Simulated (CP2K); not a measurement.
**C2HF2Si (SMILES C#C[Si](F)F) at PM3**

Aim: the energy difference between two shapes of C2HF2Si at PM3, from 2 runs. 

Program for the calculation: CP2K 2026.2.

2 further runs of the same task are left out: 2 set aside as unsound or not needed.

**1. The molecule**

C2HF2Si has 6 atoms, charge 0, and is taken as a doublet. SMILES: `C#C[Si](F)F`. Geometry: relaxed at PBE0-D4/def2-TZVP.

Bond lengths: C1–C2 1.207 Å, C2–Si3 1.808 Å, Si3–F4 1.588 Å, Si3–F5 1.588 Å, C1–H6 1.067 Å. Angles: C1–C2–Si3 171.4°, C2–Si3–F4 109.5°, C2–Si3–F5 109.5°, F4–Si3–F5 107.2°, C2–C1–H6 178.8°.

**2. A single-point energy at PM3**

Input file job.inp:

```
&GLOBAL
 PROJECT_NAME job
 RUN_TYPE ENERGY
 PRINT_LEVEL MEDIUM
&END

&FORCE_EVAL
 METHOD Quickstep
 &DFT
  MULTIPLICITY 2
  UNRESTRICTED_KOHN_SHAM T
  &QS
   METHOD PM3
   EPS_DEFAULT 1.0E-10
   &SE
    &COULOMB
     CUTOFF [angstrom] 50
     RC_RANGE [angstrom] 0
    &END
    &EXCHANGE
     CUTOFF [angstrom] 50
     RC_RANGE [angstrom] 0
    &END
   &END
  &END
  &POISSON
   PERIODIC NONE
   POISSON_SOLVER ANALYTIC
  &END
  &SCF
   SCF_GUESS ATOMIC
   EPS_SCF 1.0E-07
   MAX_SCF 150
   ADDED_MOS 2
   &DIAGONALIZATION
    ALGORITHM STANDARD
   &END
   &MIXING
    METHOD DIRECT_P_MIXING
    ALPHA 0.4
   &END
  &END
  ! extra output
  &PRINT
   &MOMENTS
    PERIODIC F
    REFERENCE COM
    MAX_MOMENT 1
   &END
   &MO ON
    ENERGIES T
    OCCUPATION_NUMBERS T
    NDIGITS 6
    &EACH
     QS_SCF 0
    &END
    ADD_LAST NUMERIC
   &END
   &HIRSHFELD OFF
   &END
  &END
 &END
 &SUBSYS
  ! box in angstrom
  &CELL
   ABC 11.1 12.3 14.8
   PERIODIC NONE
  &END
  &COORD
   C      5.246500     6.905650     8.752100
   C      5.247500     6.704650     7.562000
   Si     4.996100     6.503650     5.782400
   F      5.176400     4.975050     5.391400
   F      6.103900     7.324950     4.995000
   H      5.266000     7.075450     9.805000
  &END
 &END
&END
```

Launch:

```
$ OMP_NUM_THREADS=1 cp2k.psmp job.inp > job.out
```

Log (excerpt; [...] marks lines left out):

```text
CP2K| version string:                                       CP2K version 2026.2
[...]
 GLOBAL| Method name                                                        CP2K
[...]
 GLOBAL| Run type                                                         ENERGY
[...]
                             - Atoms:                                          6
[...]
                             - Spherical basis functions:                     21
[...]
 Number of electrons:                                                         14
[...]
     1 P_Mix/Diag. 0.40E+00    0.0     0.47582860       -39.8688488793 -3.99E+01
[...]
    42 DIIS/Diag.  0.12E-06    0.0     0.00000010       -44.3569039323 -8.53E-14
  *** SCF run converged in    42 steps ***
  Core-core repulsion energy [eV]:                           1427.73025750567604
  Core Hamiltonian energy [eV]:                             -2052.81697138298341
  Two-electron integral energy [eV]:                        -1163.85205142512086
  Electronic energy [eV]:                                   -2634.74299709554407
  Total energy [eV]:                                        -1207.01273958986781
  Atomic reference energy [eV]:                              1201.77457636722011
  Heat of formation [kcal/mol]:                              -120.79492311772053
[...]
 SE_DIPOLE| Moment [Debye]          1.03808544      -0.54506236      -0.80146491
 SE_DIPOLE| Derivative [a.u.]       0.00000000       0.00000000       0.00000000
 ENERGY| Total FORCE_EVAL ( QS ) energy [hartree]            -44.356903932287544
[...]
```

Run time: 0.32 s. Hardware: 1 thread of Arm Neoverse V1, shared host.

**3. The distorted shape, same level**

Input file gas.inp:

```
&GLOBAL
  PROJECT_NAME gas
  RUN_TYPE ENERGY
  PRINT_LEVEL MEDIUM
&END

&FORCE_EVAL
  METHOD QS
  &DFT
    MULTIPLICITY 2
    UNRESTRICTED_KOHN_SHAM T
    # Quickstep
    &QS
      METHOD PM3
      EPS_DEFAULT 1.0E-10
      &SE
        &COULOMB
          CUTOFF [angstrom] 50
          RC_RANGE [angstrom] 0
        &END
        &EXCHANGE
          CUTOFF [angstrom] 50
          RC_RANGE [angstrom] 0
        &END
      &END
    &END
    &POISSON
      PERIODIC NONE
      POISSON_SOLVER ANALYTIC
    &END
    &SCF
      SCF_GUESS ATOMIC
      EPS_SCF 1.0E-07
      MAX_SCF 150
      ADDED_MOS 2
      &DIAGONALIZATION
        ALGORITHM STANDARD
      &END
      &MIXING
        METHOD DIRECT_P_MIXING
        ALPHA 0.4
      &END
    &END
    &PRINT
      &MOMENTS
        PERIODIC F
        REFERENCE COM
        MAX_MOMENT 1
      &END
      &MO ON
        ENERGIES T
        OCCUPATION_NUMBERS T
        NDIGITS 6
        &EACH
          QS_SCF 0
        &END
        ADD_LAST NUMERIC
      &END
      &HIRSHFELD OFF
      &END
    &END
  &END
  &SUBSYS
    # vacuum box
    &CELL
      ABC 11.1 12.3 15
      PERIODIC NONE
    &END
    &COORD
      C      5.255085     6.887461     8.846466
      C      5.159198     6.695958     7.678610
      Si     4.998764     6.462049     6.065504
      F      5.102562     4.990955     5.558686
      F      6.101236     7.309045     5.022390
      H      5.286130     6.983848     9.977610
    &END
  &END
&END
```

Launch:

```
$ OMP_NUM_THREADS=1 cp2k.psmp gas.inp > gas.out
```

Log (excerpt; [...] marks lines left out):

```text
CP2K| version string:                                       CP2K version 2026.2
[...]
 GLOBAL| Method name                                                        CP2K
[...]
 GLOBAL| Run type                                                         ENERGY
[...]
                             - Atoms:                                          6
[...]
                             - Spherical basis functions:                     21
[...]
 Number of electrons:                                                         14
[...]
     1 P_Mix/Diag. 0.40E+00    0.0     0.45521719       -39.8699742093 -3.99E+01
[...]
    32 DIIS/Diag.  0.37E-07    0.0     0.00000010       -44.3402615331 -1.42E-14
  *** SCF run converged in    32 steps ***
  Core-core repulsion energy [eV]:                           1426.04931321478784
  Core Hamiltonian energy [eV]:                             -2053.70077377498365
  Two-electron integral energy [eV]:                        -1157.81683263581272
  Electronic energy [eV]:                                   -2632.60919009288955
  Total energy [eV]:                                        -1206.55987687810216
  Atomic reference energy [eV]:                              1201.77457636722011
  Heat of formation [kcal/mol]:                              -110.35166006434875
[...]
 SE_DIPOLE| Moment [Debye]          0.87407342      -0.08454670      -2.53072177
 SE_DIPOLE| Derivative [a.u.]       0.00000000       0.00000000       0.00000000
 ENERGY| Total FORCE_EVAL ( QS ) energy [hartree]            -44.340261533130160
[...]
```

Wall time 0.3 s (1 thread of Arm Neoverse V1, shared host).

**4. Summary of results**

Level: PM3.

| quantity | value |
| --- | --- |
| first shape: total energy | -44.35690 Eh |
| first shape: dipole moment | 1.42 D |
| first shape: HOMO energy (highest over α and β) | -8.14 eV |
| first shape: LUMO energy (lowest over α and β) | -1.84 eV |
| first shape: heat of formation | -120.8 kcal/mol |
| distorted shape: total energy | -44.34026 Eh |
| distorted shape: dipole moment | 2.68 D |
| distorted shape: HOMO energy (highest over α and β) | -7.80 eV |
| distorted shape: LUMO energy (lowest over α and β) | -1.50 eV |
| distorted shape: heat of formation | -110.4 kcal/mol |
| energy change with the atoms displaced | 0.453 eV |

**Reading.** With the atoms displaced the energy rises by 0.45 eV (10.4 kcal/mol). The first shape isn't relaxed at this level, so the change isn't measured from a minimum.
